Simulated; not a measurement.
# SrAlGeH: a single-point run

The task is a single-point run on SrAlGeH. The structure is shown as the input types it.

Program: an electronic-structure code. Level of theory: DFT, LDA, PAW with the program's default frozen-core files, scalar-relativistic. These are calculated values, not measurements.

## Step 1: The structure to begin with

It takes space group P3m1 (No. 156, trigonal). Conventional cell: a = 4.191 Å, b = 4.191 Å, c = 4.752 Å, α = 90.00°, β = 90.00°, γ = 120.00°. Sr (site symmetry 3m) has 3 H at 2.46 Å as nearest neighbours. Al (site symmetry 3m) has 1 H at 1.75 Å as nearest neighbours. Ge (site symmetry 3m) has 3 Al at 2.46 Å as nearest neighbours. Around H (site symmetry 3m) lie 1 Al at 1.75 Å and 3 Sr at 2.46 Å.

Coordinates:

```cif
data_structure
_symmetry_space_group_name_H-M 'P 1'
_symmetry_Int_Tables_number 1
_cell_length_a 4.1911
_cell_length_b 4.1911
_cell_length_c 4.7516
_cell_angle_alpha 90.000
_cell_angle_beta 90.000
_cell_angle_gamma 120.000
_cell_volume 72.28
loop_
_atom_site_label
_atom_site_type_symbol
_atom_site_fract_x
_atom_site_fract_y
_atom_site_fract_z
_atom_site_occupancy
Sr1 Sr 0.33333 0.66667 0.00665 1
Al1 Al 0.00000 0.00000 0.46389 1
Ge1 Ge 0.66667 0.33333 0.56236 1
H1 H 0.00000 0.00000 0.09630 1
```

## Step 2: Input and run

Input file input.yaml:

```yaml
crystal:
  lattice:
    - [4.1911382309, 0.0, 0.0]
    - [-2.0955691154, 3.6296321787, 0.0]
    - [0.0, 0.0, 4.751633421]
  atoms:
    - { symbol: Sr, position: [0.3333333333, 0.6666666667, 0.0066534274] }
    - { symbol: Al, position: [0.0, 0.0, 0.4638920955] }
    - { symbol: Ge, position: [0.6666666667, 0.3333333333, 0.562357129] }
    - { symbol: H, position: [0.0, 0.0, 0.096295348] }
kpoints:
  mp_grid: { grid: [7, 6, 6] }
scf:
  occupations: { method: fermi_dirac, width: 0.02 }
  max_iter: 50
hamiltonian:
  xc: lda
  pseudopotentials: { kind: paw }
output:
  forces: true
  stress: true
  eigenvalues: true
  efg: { contact_densities: true }
  populations: true
```

On the command line:

```
> dft run input.yaml --threads 1 --pin off --max-ram 3072MiB --backend cpu --events-out ev --progress --plain --runs-dir out
```

What happens when this is run?

The run converged and reported no error, with warnings (gradients without spin orbit, symmetry narrowed by mesh). Its log warns: «crystal.symmetry: narrowed to the stabiliser of the k-point mesh — unitary ops 6 → 1; excluded 5 operations that carry a point of the 7×6×6 mesh (shift [0, 0 ...»

The suspect setting: kpoints.mp_grid.grid is [7, 6, 6]. The risk: mesh breaks the symmetry. The run converged, but that does not make its result sound.

Run again and compare: set kpoints.mp_grid.grid to [7, 7, 5].

The run behind this (4 atoms in its input) took 24 s (wall time) on one thread of Arm Neoverse V1, with a peak memory of 0.49 GiB. The host was shared with other jobs. The program was a development build.
